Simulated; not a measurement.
**C₂H₉InSi: an energy map over two coordinates**

A grid of calculations on C₂H₉InSi, SMILES [SiH3]C[CH2][InH2], to see where the energy is lowest and how it rises around there.

The runs use an electronic-structure code; RKS PBE-D4/def2-SVP.

**1. Starting geometry**

13 atoms, charge 0, spin multiplicity 1.

Atoms are counted from 1 here; the program's logs count them from 0.

Bond lengths: Si1–C2 1.890 Å, Si1–H5 1.505 Å, Si1–H6 1.506 Å, Si1–H7 1.530 Å, C2–C3 1.539 Å, C2–H8 1.113 Å, C2–H9 1.114 Å, C3–In4 2.219 Å, C3–H10 1.110 Å, C3–H11 1.111 Å, In4–H12 1.749 Å, In4–H13 1.754 Å. Angles: C2–Si1–H5 115.5°, C2–Si1–H6 111.9°, C2–Si1–H7 105.4°, H5–Si1–H6 109.5°, H5–Si1–H7 107.9°, H6–Si1–H7 106.1°, Si1–C2–C3 109.2°, Si1–C2–H8 107.2°, Si1–C2–H9 110.1°, C3–C2–H8 111.1°, C3–C2–H9 113.0°, H8–C2–H9 106.0°, C2–C3–In4 109.6°, C2–C3–H10 111.5°, C2–C3–H11 111.8°, In4–C3–H10 108.5°, In4–C3–H11 108.4°, H10–C3–H11 106.9° and more.

Geometry (Å):

| atom | x (Å) | y (Å) | z (Å) |
| --- | --- | --- | --- |
| Si1 | -1.2076 | 0.6845 | 0.9215 |
| C2 | -0.6811 | -0.9905 | 0.2207 |
| C3 | 0.8406 | -0.9878 | -0.0103 |
| In4 | 1.3980 | 0.7392 | -1.2881 |
| H5 | -2.6887 | 0.9501 | 0.9205 |
| H6 | -0.6579 | 0.9116 | 2.3047 |
| H7 | -0.5422 | 1.7293 | 0.0230 |
| H8 | -1.2312 | -1.1340 | -0.7355 |
| H9 | -1.0178 | -1.8110 | 0.8955 |
| H10 | 1.3973 | -0.9127 | 0.9467 |
| H11 | 1.1828 | -1.9187 | -0.5110 |
| H12 | 2.7132 | 1.8263 | -0.9061 |
| H13 | 0.4945 | 0.9136 | -2.7818 |

This geometry comes from a loose relaxation at PBE in a small basis, which is not shown.

**3. Setting up the map**

The axes are (1) umbrella angle at In4 (between each of its bonds and their common axis; 90 is planar): 11 values from 66.0 to 114.0 °; (2) change of the bonds In4–C3, In4–H12, In4–H13, all alike: 11 values from −0.210 to 0.324 Å.

Nothing else is relaxed (all other coordinates rigid). Energies count from the relaxed molecule at the same level. Points are written as (first, second).

(The set-up runs are not shown.)

**4. The run at (104.4°, −0.156 Å)**

input.yaml reads:

```yaml
crystal:
  periodic: [false, false, false]
  atoms:
    - { symbol: Si, position_ang: [-0.983475, 0.071206, 0.933193] }
    - { symbol: C, position_ang: [-0.269451, -1.379872, -0.047212] }
    - { symbol: C, position_ang: [1.209319, -1.095273, -0.36508] }
    - { symbol: In, position_ang: [1.39535, 0.744985, -1.280132] }
    - { symbol: H, position_ang: [-2.480969, 0.083227, 1.082371] }
    - { symbol: H, position_ang: [-0.343132, 0.210825, 2.287635] }
    - { symbol: H, position_ang: [-0.585575, 1.321836, 0.145836] }
    - { symbol: H, position_ang: [-0.868786, -1.468997, -0.980506] }
    - { symbol: H, position_ang: [-0.419612, -2.334489, 0.507792] }
    - { symbol: H, position_ang: [1.828892, -1.095506, 0.555606] }
    - { symbol: H, position_ang: [1.637738, -1.865355, -1.041971] }
    - { symbol: H, position_ang: [2.78176, 1.501341, -1.067849] }
    - { symbol: H, position_ang: [0.889476, 0.685159, -2.795635] }
basis:
  gaussian: { orbitals: def2-SVP }
hamiltonian:
  xc: pbe
  dispersion: d4
output:
  forces: true
```

The run is started by

```sh
> dft run input.yaml --threads 1 --pin off --max-ram 2560MiB --backend cpu --events-out ev --progress --plain --runs-dir out
```

Further runs follow: all other points of the grid.

Before running it: what results should come out? Wanted: lowest point; highest computed point; dipole moment; largest force on an atom.

As calculated:

```
                       quantity                                                                             value
                   lowest point                                                     (90.0°, 0.004 Å), 0.22 kJ/mol
         highest computed point                                    (66.0°, −0.210 Å), 224 kJ/mol above the lowest
              dipole moment (D)  1.46 at (90.0°, −0.210 Å) to 2.60 at (114.0°, 0.324 Å); 1.56 at the lowest point
largest force on an atom (eV/Å)   0.12 at (90.0°, 0.004 Å) to 4.10 at (66.0°, −0.210 Å); 0.12 at the lowest point
        time for the whole task                                                   12 min on 1 thread, shared host
```

What this shows: The lowest computed point is at (90.0°, 0.004 Å), 0.22 kJ/mol from the relaxed molecule at the same level. The grid is coarse, so the true minimum lies between grid points and may sit elsewhere than the lowest one. It is the only kind of minimum in the scanned range. The highest computed point, (66.0°, −0.210 Å), lies 224 kJ/mol above the lowest. Round the minimum the two coordinates are nearly uncoupled.

Hardware for the timed run behind this: one thread of Intel Xeon Platinum 8488C (Sapphire Rapids). The machine was shared with other jobs. The program was a development build.
